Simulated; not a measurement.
This script for a rigid scan of one bond length of BBrFH₃Si, SMILES F[SiH2]BBr with the program, Python API holds a mistake.

Script `bbrfh3si_scan.py`:
```python
import dft as az
import matplotlib.pyplot as plt
import numpy as np

GEOMETRY = """
F     0.10200    1.98610   -0.63000
Si   -0.44900    0.67310    0.22790
B     0.68300   -0.81950   -0.20060
Br    0.02660   -2.47410   -0.99420
H    -1.82740    0.33300   -0.15460
H    -0.37430    0.97990    1.66760
"""

system = az.Crystal.molecule()
for line in GEOMETRY.strip().splitlines():
    symbol, *xyz = line.split()
    system = system.atom(symbol, [float(v) for v in xyz])

symbols = [site.symbol for site in system.cartesian_sites]
start = np.array([site.position_ang for site in system.cartesian_sites])
axis = (start[2] - start[1]) / np.linalg.norm(start[2] - start[1])
moving = [2, 3, 6]
lengths, energies = [1.63, 1.77, 1.92, 2.11, 2.4, 2.88, 3.46, 4.23], []
for length in lengths:
    xyz = start.copy()
    xyz[moving] += (length - np.linalg.norm(start[2] - start[1])) * axis
    point = az.Crystal.molecule()
    for symbol, place in zip(symbols, xyz):
        point = point.atom(symbol, place.tolist())
    calculation = point.calculation().basis(gaussian="def2-SVP").functional("R2SCAN0").spin("collinear")
    report = calculation.run().report
    energies.append(report["free_energy_ev"])
    print(f"r = {length:6.3f} A  E = {energies[-1]:.5f} eV  <S^2> = {abs(report['mean_field']['state']['spin_squared']):.3f}")

print("energy above the lowest point (eV):", [round(e - min(energies), 3) for e in energies])
plt.figure(figsize=(4.5, 3))
plt.plot(lengths, np.array(energies) - min(energies), "o-")
plt.xlabel("bond length (A)")
plt.ylabel("E - E(min) (eV)")
plt.tight_layout()
plt.savefig("scan.png", dpi=100)
```

Output of `python bbrfh3si_scan.py`:
```text
Traceback (most recent call last):
  File "bbrfh3si_scan.py", line 26, in <module>
    xyz[moving] += (length - np.linalg.norm(start[2] - start[1])) * axis
    ~~~^^^^^^^^
IndexError: index 6 is out of bounds for axis 0 with size 6
```

Find the fault and give the corrected script.

The fault: an atom is missing. Mended:

```diff
--- before
+++ after
@@ -11,2 +11,3 @@
 H    -0.37430    0.97990    1.66760
+H     1.90050   -0.74650    0.03820
 """
```

With that change:

```console
$ python bbrfh3si_scan.py
r =  1.630 A  E = -81348.72415 eV  <S^2> = 0.000
r =  1.770 A  E = -81350.00288 eV  <S^2> = 0.000
r =  1.920 A  E = -81350.55898 eV  <S^2> = 0.000
r =  2.110 A  E = -81350.59474 eV  <S^2> = 0.000
r =  2.400 A  E = -81350.00924 eV  <S^2> = 0.000
r =  2.880 A  E = -81348.65700 eV  <S^2> = 0.000
r =  3.460 A  E = -81347.51711 eV  <S^2> = 0.608
r =  4.230 A  E = -81347.13612 eV  <S^2> = 0.938
energy above the lowest point (eV): [1.871, 0.592, 0.036, 0.0, 0.586, 1.938, 3.078, 3.459]
```

Total energies depend on the basis set; only differences at equal settings carry meaning. The rest of the molecule is held rigid at a force-field or estimated start geometry, and the basis set is modest; single-reference methods fail as a bond breaks. The expectation value of S² is noticeably off S(S+1) in at least one run, so that state is spin-contaminated. It ran for 79 s on 1 thread of Intel(R) Xeon(R) Processor @ 2.30GHz, with other jobs on the host, peak memory 0.49 GiB.
